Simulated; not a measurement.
# HfNb: structure types compared, part 3 of 3

Aim: relax 2 candidate structures of HfNb by the same steps and rank them by energy.

DFT PBE, scalar-relativistic, plane waves, PAW.

## Step 7: The relaxation (candidate B)

input.yaml reads:

```yaml
crystal:
  lattice:
    - [3.4430260126, 0.0, 0.0]
    - [0.0, 3.4430260126, 0.0]
    - [0.0, 0.0, 3.4430260126]
  atoms:
    - { symbol: Hf, position: [0.0, 0.0, 0.0] }
    - { symbol: Nb, position: [0.5, 0.5, 0.5] }
basis:
  ecutwfc: 420
kpoints:
  mp_grid: { grid: [16, 16, 16] }
hamiltonian:
  xc: pbe
scf:
  occupations: { method: gaussian, width: 0.1 }
output:
  forces: true
  stress: true
  eigenvalues: true
relax:
  adjacent_minimum: "off"
  f_tol: 0.01
  max_steps: 80
  cell: { stress_tol: 0.05 }
```

Launch:

```bash
$ dft run input.yaml --threads 1 --pin off --max-ram 2560MiB --backend cpu --events-out ev --progress --plain --runs-dir out
```

Output:

```text
Warning: RAYON_NUM_THREADS=1 ignored (pool sized by the plan → 1); use --threads N
Engine: dft, x86_64-unknown-linux-gnu
Pseudopotentials: kind: paw
Pseudopotential: Hf, paw, valence charge 26, recommended cutoff 420 eV (normal), Hf.paw
Pseudopotential: Nb, paw, valence charge 13, recommended cutoff 420 eV (normal), Nb.paw
Functional definition: PBE
  parameter kappa = 0.804
  parameter beta = 0.06672455060314922
  exchange = pbe_x(kappa = kappa, mu = beta*pi^2/3)
  correlation = pbe_c(beta = beta)
Crystal: 2 atoms, lattice volume = 40.815 Å³
Basis set: ecut = 420 eV, 799 PW (Γ), exchange–correlation on 48×48×48 points (8 copies of the dense FFT grid, shifted against one another)
Bands: 24, of which v1, the nominal top of the filled ones, is band 20 counted from 1 (19 counted from 0)
Symmetry: 48 space group operations
Space group: Pm-3m (ITA 221), of the structure as read, at distance tolerance 3.4e-5 Å
k-points: 165 of 4096
Non-local potential: Hf, projectors of the file, l = 0: 3, l = 1: 2, l = 2: 2, l = 3: 3
Non-local potential: Nb, projectors of the file, l = 0: 3, l = 1: 2, l = 2: 2, l = 3: 1
PAW form: soft (Blöchl's): semilocal exchange-correlation on the pseudo side does not see the compensation charge
PAW one-centre angular grid: Hf, 590 points (default); XC on 64 Gauss nodes
PAW one-centre angular grid: Nb, 590 points (default); XC on 64 Gauss nodes
Initial density: superposition of atomic densities (neutral atoms: chi_scale 0, normalization atom), corrected by the library's trained network
Initial wavefunctions: pseudopotential atomic-orbital guess
Functional: x = pbe(κ = 0.804, μ = 0.2195149727645171), c = pbe(β = 0.06672455060314922)
SCF iter   1: F=—  HF=-20273.375804 eV  |F-HF|=—  |Δ(HF+E_count)|=         —  Δρ=4.45e-3  dr2=1.36e-2  ethr=1.77e-3  ⟨swp⟩=4.8  Hψ=14269  notcnv=0
preconditioner: auto → Kerker (q_TF=auto, 2.708 Å⁻¹)  [metal: Δε(μ)=0.001 eV  Ē_g=17.677 eV  σ=0.100 eV  W_gap=0.01  n_scr=18 (ndim 8)  ℏωp=34.4 eV  f_vac=0.000  D(μ)=4.44/eV (n_scr^D=56)]
SCF iter   2: F=—  HF=-20273.374403 eV  |F-HF|=—  |Δ(HF+E_count)|=   1.40e-3  Δρ=1.39e-3  dr2=5.73e-4  ethr=3.50e-5  ⟨swp⟩=1.7  Hψ=5599  notcnv=0
SCF iter   3: F=—  HF=-20273.374557 eV  |F-HF|=—  |Δ(HF+E_count)|=   1.54e-4  Δρ=7.03e-4  dr2=1.47e-4  ethr=1.47e-6  ⟨swp⟩=2.0  Hψ=5759  notcnv=0
SCF iter   4: F=—  HF=-20273.374615 eV  |F-HF|=—  |Δ(HF+E_count)|=   5.84e-5  Δρ=3.84e-4  dr2=6.79e-5  ethr=3.76e-7  ⟨swp⟩=2.0  Hψ=6381  notcnv=0
SCF iter   5: F=—  HF=-20273.374653 eV  |F-HF|=—  |Δ(HF+E_count)|=   3.74e-5  Δρ=7.74e-5  dr2=1.81e-6  ethr=1.74e-7  ⟨swp⟩=2.0  Hψ=5912  notcnv=0
SCF iter   6: F=—  HF=-20273.374654 eV  |F-HF|=—  |Δ(HF+E_count)|=   1.42e-6  Δρ=2.06e-5  dr2=9.99e-8  ethr=2.56e-10  ⟨swp⟩=3.8  Hψ=17864  notcnv=0
SCF iter   7: F=-20273.374654 eV  HF=-20273.374654 eV  |F-HF|=6.61e-9  |Δ(HF+E_count)|=   7.77e-8  Δρ=4.60e-6  dr2=4.28e-9  ethr=2.56e-10  ⟨swp⟩=4.0  Hψ=12290  notcnv=0
SCF 1 converged in 7 iterations: F = -20273.374654 eV  dr2 = 4.28e-9
relax step   1: F+E_penalty+E_count = -20273.37465413 eV  Δ(F+E_penalty+E_count) = +0.000e0 eV  max|allowed force component| = 4.128e-29 eV/Å  Δτ_max = 0.0000 Å  P = -2.591 GPa  Ω = 40.815 Å³  (7 SCF iters, dr2 threshold 1.00e-7 eV, accepted)
Crystal: 2 atoms, lattice volume = 38.546 Å³
Basis set: ecut = 420 eV, 739 PW (Γ), exchange–correlation on 48×48×48 points (8 copies of the dense FFT grid, shifted against one another)
Initial density: handed on by an earlier stage of this run
Initial wavefunctions: those handed on with the density
iter 1 solved again at ethr=4.54e-5 eV; its pass at ethr=3.10e-3 eV (dr2=1.77e-2 eV) is discarded
SCF iter   1: F=—  HF=-20273.363347 eV  |F-HF|=—  |Δ(HF+E_count)|=         —  Δρ=4.47e-3  dr2=1.76e-2  ethr=4.54e-5  ⟨swp⟩=1.0  Hψ=20731  notcnv=0
preconditioner: auto → Kerker (q_TF=auto, 2.734 Å⁻¹)  [metal: Δε(μ)=0.003 eV  Ē_g=17.732 eV  σ=0.100 eV  W_gap=0.02  n_scr=18 (ndim 8)  ℏωp=35.4 eV  f_vac=0.000  D(μ)=3.91/eV (n_scr^D=56)]
SCF iter   2: F=—  HF=-20273.360359 eV  |F-HF|=—  |Δ(HF+E_count)|=   2.99e-3  Δρ=1.57e-3  dr2=1.36e-3  ethr=4.52e-5  ⟨swp⟩=1.9  Hψ=4372  notcnv=0
SCF iter   3: F=—  HF=-20273.360164 eV  |F-HF|=—  |Δ(HF+E_count)|=   1.94e-4  Δρ=6.53e-4  dr2=1.66e-4  ethr=3.49e-6  ⟨swp⟩=2.9  Hψ=7231  notcnv=0
SCF iter   4: F=—  HF=-20273.360177 eV  |F-HF|=—  |Δ(HF+E_count)|=   1.27e-5  Δρ=2.62e-4  dr2=1.71e-5  ethr=4.26e-7  ⟨swp⟩=2.0  Hψ=6352  notcnv=0
SCF iter   5: F=—  HF=-20273.360155 eV  |F-HF|=—  |Δ(HF+E_count)|=   2.17e-5  Δρ=6.95e-5  dr2=1.84e-6  ethr=4.38e-8  ⟨swp⟩=2.0  Hψ=7173  notcnv=0
SCF iter   6: F=-20273.360156 eV  HF=-20273.360156 eV  |F-HF|=7.95e-8  |Δ(HF+E_count)|=   9.00e-7  Δρ=1.63e-5  dr2=7.51e-8  ethr=5.13e-10  ⟨swp⟩=5.1  Hψ=17384  notcnv=0
SCF 2 converged in 6 iterations: F = -20273.360156 eV  dr2 = 7.51e-8
relax step   2: F+E_penalty+E_count = -20273.36015630 eV  Δ(F+E_penalty+E_count) = +1.450e-2 eV  max|allowed force component| = 5.654e-30 eV/Å  Δτ_max = 0.0000 Å  P = +5.037 GPa  Ω = 38.546 Å³  energy of the carried Pulay correction = +5.074e-4 eV  (6 SCF iters, dr2 threshold 2.00e-7 eV, rejected (line search))
Crystal: 2 atoms, lattice volume = 40.015 Å³
Basis set: ecut = 420 eV, 751 PW (Γ), exchange–correlation on 48×48×48 points (8 copies of the dense FFT grid, shifted against one another)
iter 1 solved again at ethr=2.08e-5 eV; its pass at ethr=3.10e-3 eV (dr2=8.11e-3 eV) is discarded
SCF iter   1: F=—  HF=-20273.383133 eV  |F-HF|=—  |Δ(HF+E_count)|=         —  Δρ=2.99e-3  dr2=8.40e-3  ethr=2.08e-5  ⟨swp⟩=1.0  Hψ=20721  notcnv=0
preconditioner: auto → Kerker (q_TF=auto, 2.717 Å⁻¹)  [metal: Δε(μ)=0.005 eV  Ē_g=17.672 eV  σ=0.100 eV  W_gap=0.03  n_scr=18 (ndim 8)  ℏωp=34.7 eV  f_vac=0.000  D(μ)=4.24/eV (n_scr^D=56)]
SCF iter   2: F=—  HF=-20273.381750 eV  |F-HF|=—  |Δ(HF+E_count)|=   1.38e-3  Δρ=1.01e-3  dr2=5.76e-4  ethr=2.08e-5  ⟨swp⟩=1.9  Hψ=4394  notcnv=0
SCF iter   3: F=—  HF=-20273.381674 eV  |F-HF|=—  |Δ(HF+E_count)|=   7.65e-5  Δρ=4.48e-4  dr2=8.46e-5  ethr=1.48e-6  ⟨swp⟩=2.8  Hψ=7237  notcnv=0
SCF iter   4: F=—  HF=-20273.381713 eV  |F-HF|=—  |Δ(HF+E_count)|=   3.91e-5  Δρ=1.70e-4  dr2=7.67e-6  ethr=2.17e-7  ⟨swp⟩=2.0  Hψ=6226  notcnv=0
SCF iter   5: F=—  HF=-20273.381700 eV  |F-HF|=—  |Δ(HF+E_count)|=   1.34e-5  Δρ=4.77e-5  dr2=8.81e-7  ethr=1.97e-8  ⟨swp⟩=2.0  Hψ=7174  notcnv=0
SCF iter   6: F=—  HF=-20273.381699 eV  |F-HF|=—  |Δ(HF+E_count)|=   4.28e-7  Δρ=1.04e-5  dr2=3.04e-8  ethr=2.26e-9  ⟨swp⟩=2.0  Hψ=7156  notcnv=0
SCF iter   7: F=—  HF=-20273.381699 eV  |F-HF|=—  |Δ(HF+E_count)|=   1.61e-8  Δρ=2.27e-6  dr2=1.79e-9  ethr=7.80e-11  ⟨swp⟩=2.0  Hψ=6586  notcnv=0
SCF iter   8: F=—  HF=-20273.381699 eV  |F-HF|=—  |Δ(HF+E_count)|=  3.60e-10  Δρ=7.15e-7  dr2=1.91e-10  ethr=4.58e-12  ⟨swp⟩=2.0  Hψ=7169  notcnv=0
SCF iter   9: F=-20273.381699 eV  HF=-20273.381699 eV  |F-HF|=1.09e-11  |Δ(HF+E_count)|=  8.73e-11  Δρ=1.37e-7  dr2=5.50e-12  ethr=1.00e-12  ⟨swp⟩=4.1  Hψ=19413  notcnv=0
SCF 3 converged in 9 iterations: F = -20273.381699 eV  dr2 = 5.50e-12
relax step   3: F+E_penalty+E_count = -20273.38169913 eV  Δ(F+E_penalty+E_count) = -7.045e-3 eV  max|allowed force component| = 4.536e-30 eV/Å  Δτ_max = 0.0000 Å  P = -0.123 GPa  Ω = 40.015 Å³  energy of the carried Pulay correction = +1.756e-4 eV  (9 SCF iters, accepted)
Crystal: 2 atoms, lattice volume = 39.977 Å³
iter 1 solved again at ethr=1.50e-8 eV; its pass at ethr=3.10e-3 eV (dr2=5.87e-6 eV) is discarded
SCF iter   1: F=—  HF=-20273.381675 eV  |F-HF|=—  |Δ(HF+E_count)|=         —  Δρ=7.54e-5  dr2=5.37e-6  ethr=1.50e-8  ⟨swp⟩=2.1  Hψ=19420  notcnv=0
preconditioner: auto → Kerker (q_TF=auto, 2.717 Å⁻¹)  [metal: Δε(μ)=0.008 eV  Ē_g=17.687 eV  σ=0.100 eV  W_gap=0.04  n_scr=18 (ndim 8)  ℏωp=34.7 eV  f_vac=0.000  D(μ)=4.23/eV (n_scr^D=56)]
SCF iter   2: F=—  HF=-20273.381722 eV  |F-HF|=—  |Δ(HF+E_count)|=   4.67e-5  Δρ=2.55e-5  dr2=3.58e-7  ethr=1.38e-8  ⟨swp⟩=1.9  Hψ=4412  notcnv=0
SCF iter   3: F=—  HF=-20273.381722 eV  |F-HF|=—  |Δ(HF+E_count)|=   5.22e-8  Δρ=1.12e-5  dr2=5.46e-8  ethr=9.71e-11  ⟨swp⟩=4.0  Hψ=13703  notcnv=0
SCF iter   4: F=-20273.381722 eV  HF=-20273.381722 eV  |F-HF|=1.36e-8  |Δ(HF+E_count)|=   7.65e-9  Δρ=4.59e-6  dr2=5.61e-9  ethr=9.71e-11  ⟨swp⟩=4.0  Hψ=12930  notcnv=0
SCF 4 converged in 4 iterations: F = -20273.381722 eV  dr2 = 5.61e-9
relax step   4: F+E_penalty+E_count = -20273.38172208 eV  Δ(F+E_penalty+E_count) = -2.294e-5 eV  max|allowed force component| = 1.026e-29 eV/Å  Δτ_max = 0.0000 Å  P = -0.002 GPa  Ω = 39.977 Å³  energy of the carried Pulay correction = +1.840e-4 eV  (4 SCF iters, dr2 threshold 3.79e-8 eV, accepted)
Initial wavefunctions: pseudopotential atomic-orbital guess (no wavefunctions were taken with the density)
iter 1 solved again at ethr=2.85e-9 eV; its pass at ethr=3.10e-3 eV (dr2=1.11e-6 eV) is discarded
SCF iter   1: F=—  HF=-20273.381492 eV  |F-HF|=—  |Δ(HF+E_count)|=         —  Δρ=2.82e-5  dr2=4.85e-8  ethr=2.85e-9  ⟨swp⟩=4.0  Hψ=27115  notcnv=0
SCF iter   2: F=—  HF=-20273.381540 eV  |F-HF|=—  |Δ(HF+E_count)|=   4.76e-5  Δρ=1.76e-5  dr2=4.44e-8  ethr=1.24e-10  ⟨swp⟩=2.1  Hψ=7203  notcnv=0
SCF iter   3: F=—  HF=-20273.381540 eV  |F-HF|=—  |Δ(HF+E_count)|=  8.29e-10  Δρ=9.97e-6  dr2=9.60e-9  ethr=1.14e-10  ⟨swp⟩=2.1  Hψ=6064  notcnv=0
SCF iter   4: F=—  HF=-20273.381540 eV  |F-HF|=—  |Δ(HF+E_count)|=   4.25e-9  Δρ=3.35e-6  dr2=1.40e-9  ethr=2.46e-11  ⟨swp⟩=2.5  Hψ=6210  notcnv=0
SCF iter   5: F=—  HF=-20273.381540 eV  |F-HF|=—  |Δ(HF+E_count)|=  4.44e-10  Δρ=6.26e-7  dr2=6.06e-11  ethr=3.59e-12  ⟨swp⟩=2.1  Hψ=7022  notcnv=0
SCF iter   6: F=-20273.381540 eV  HF=-20273.381540 eV  |F-HF|=3.64e-12  |Δ(HF+E_count)|=  2.91e-11  Δρ=1.54e-7  dr2=6.64e-12  ethr=1.00e-12  ⟨swp⟩=5.0  Hψ=17388  notcnv=0
SCF 5 converged in 6 iterations: F = -20273.381540 eV  dr2 = 6.64e-12
relax step   5: F+E_penalty+E_count = -20273.38153958 eV  Δ(F+E_penalty+E_count) = +1.825e-4 eV  max|allowed force component| = 1.394e-29 eV/Å  Δτ_max = 0.0000 Å  P = -0.002 GPa  Ω = 39.977 Å³  stress off target by 1.81e-3 GPa  SCF on the basis re-selected at this cell (its energy is not comparable with the rows above)  (6 SCF iters)
basis re-selected at this cell: Δ(F+E_penalty+E_count) = +1.825e-4 eV, ΔP = +0.000 GPa vs the last step (what re-selecting the basis moved, of the pressure what is left beyond the Pulay correction that the steps carried, after the strain that the cell walked since its last selection, with what the two solves' SCF thresholds leave and, on support functions, any second-order correction that the steps lacked; it is no measure of the basis error at this ecutwfc). This SCF's stress stands 1.81e-3 GPa from its target on what of the cell is left free (relax.cell.stress_tol is 5.00e-2 GPa) and its largest allowed force component is 1.39e-29 eV/Å (relax.f_tol is 1.00e-2 eV/Å): within both
SCF converged after 6 iterations
Free energy (F): -20273.381540 eV
Harris-Foulkes:  -20273.381540 eV  (|F-HF|=3.64e-12)
Internal energy: -20273.360368 eV  (E = F + TS)
E sigma→0 (E₀):  -20273.370954 eV
Entropy (-TS):   -0.021172 eV (-10.586 meV/atom)
Fermi energy:    18.922545 eV
--- Per-component energies (eV) ---
  E_band       = -25.363204
  E_kinetic    = 820.179720
  E_local      = -6049.365561  (includes V_loc(G=0)·N_el)
  E_nonlocal   = -1123.557971
  E_hartree    = 2746.839193
  E_xc         = -475.884246
  E_vxc        = -479.485239  (∫ρ·V_xc dr)
  E_paw        = -10001.789325  (= ΣΔE_a)
  E_vpaw       = 1313.187537  (= ΣTr[D̂ρ^β])
  E_aug_tail   = 0.000006  (compensation charges beyond the density's cutoff)
  E_ewald      = -6189.782183
  E_smearing   = -0.021172  (= −TS)
  E_closure    = -0.000000  (closes the sum)
  Σ components = -20273.381540   (vs F -20273.381540, Δ=0.00e0)
--- Forces (eV/Å), atoms counted from 1 ---
  atom   1  Hf     0.00000000     0.00000000    -0.00000000
  atom   2  Nb    -0.00000000    -0.00000000     0.00000000
  max |Σ_I F_I| component: 2.26e-29 eV/Å
--- Stress (GPa, compression-positive) ---
       -0.001809       0.000000      -0.000000
        0.000000      -0.001809      -0.000000
       -0.000000      -0.000000      -0.001809
  P = ⅓ Tr σ = -0.0018 GPa (-0.018 kbar)
--- Band table (eV; the first three rows and the last of 165) ---
  k-point 0: bands = ["-42.2259", "-35.3240", "-11.5404", "-11.5404", "-11.5404", "-10.6409", "-10.6409", "-10.6409", "7.7996", "7.7996", "7.7996", "7.8107", "7.8107", "7.8107", "7.8111", "12.3854", "15.7971", "15.7971", "19.7744", "19.7744", "19.7744", "22.7900", "22.7900", "25.4197"]
  k-point 1: bands = ["-42.2255", "-35.3236", "-11.5420", "-11.5343", "-11.5343", "-10.6555", "-10.6465", "-10.6465", "7.7990", "7.7999", "7.7999", "7.8097", "7.8107", "7.8108", "7.8108", "12.4630", "15.8392", "15.8567", "19.7606", "19.7606", "19.8077", "22.6615", "22.8307", "24.9326"]
  k-point 2: bands = ["-42.2246", "-35.3227", "-11.5459", "-11.5163", "-11.5163", "-10.6975", "-10.6628", "-10.6628", "7.7975", "7.8007", "7.8007", "7.8067", "7.8098", "7.8112", "7.8112", "12.6920", "15.9650", "16.0252", "19.7249", "19.7249", "19.9064", "22.3019", "22.9459", "24.1097"]
  k-point 164: bands = ["-42.2021", "-35.2897", "-11.4999", "-11.4999", "-11.4999", "-11.0234", "-11.0234", "-11.0234", "7.7973", "7.7983", "7.7983", "7.7983", "7.8171", "7.8171", "7.8171", "17.8009", "17.8009", "17.8009", "18.4263", "18.4263", "18.4263", "22.5295", "22.5295", "24.9955"]
--- Relaxed structure (4 steps of the walk, 3 accepted, 1 SCFs on fresh bases) ---
  F+E_penalty+E_count = -20273.38153958 eV   max|allowed force component| = 1.394e-29 eV/Å   (the final SCF, on the basis selected at the relaxed cell)
  cell:  # Å, volume = 39.9775 Å³
    - [3.4193092602476303, -6.82100188637146e-35, 2.287041808959842e-34]
    - [1.8858064038791682e-34, 3.4193092602476303, 3.209883240645393e-35]
    - [2.287041808959842e-34, 3.209883240645393e-35, 3.4193092602476303]
  atoms:
    - { symbol: Hf, position: [-6.995246991292739e-47, 2.649714769429068e-49, 0.0] }
    - { symbol: Nb, position: [0.49999999999999994, 0.49999999999999994, 0.49999999999999994] }
```

Wall time 35 s (1 thread of Intel Xeon Platinum 8488C (Sapphire Rapids), shared host); peak memory 0.48 GiB.

Relaxation path:

```
step  E - E(step 1) (eV/cell)  largest force component (eV/Å)  pressure (GPa)  volume (Å³)
   1                   0.0000                          0.0000           -2.59        40.82
   2                   0.0145                          0.0000            5.04        38.55
   3                  -0.0070                          0.0000           -0.12        40.01
   4                  -0.0071                          0.0000            0.00        39.98
   5                  -0.0069                          0.0000            0.00        39.98
```

Step 1 is the start. Step 5 repeats the geometry before it on a plane-wave basis chosen anew for that cell, so its energy need not be comparable with the rows above. Step 2 was tried and not accepted.

|  | before | after | change |
| --- | --- | --- | --- |
| a (Å) | 3.443 | 3.419 | -0.7 % |
| b (Å) | 3.443 | 3.419 | -0.7 % |
| c (Å) | 3.443 | 3.419 | -0.7 % |
| volume (Å³/atom) | 20.41 | 19.99 | -2.1 % |
| shortest distance (Å) | 2.982 | 2.961 | -0.7 % |
| space group (0.01 Å) | Pm-3m | Pm-3m | same |

Forces and stress were held to the start's 48 operations: a distortion of lower symmetry was not tested.

## Step 8: Ranking

The summary covers parts 1 to 3.

Formation energies count from the elements, computed with the same settings in runs not shown here.

| candidate | start | space group at the end | atoms | volume (Å³/atom) | energy above the lowest (meV/atom) | gap on the mesh (eV) | formation energy (eV/atom) |
| --- | --- | --- | --- | --- | --- | --- | --- |
| A | AuCd (B19) type (Pmma, No. 51) | Pmma | 4 | 20.22 | 0.0 | 0.00 | +0.113 |
| B | caesium chloride type (Pm-3m, No. 221) | Pm-3m | 2 | 19.99 | 24.1 | 0.00 | +0.137 |

In words: A (Pmma) is lowest, 24 meV/atom under B. Other structures, not tried here, may lie lower. The lowest formation energy here, +0.11 eV/atom, is positive, so the elements lie lower than the structures tried; another structure of the compound can lie lower. Spin-orbit coupling is left out for Hf.
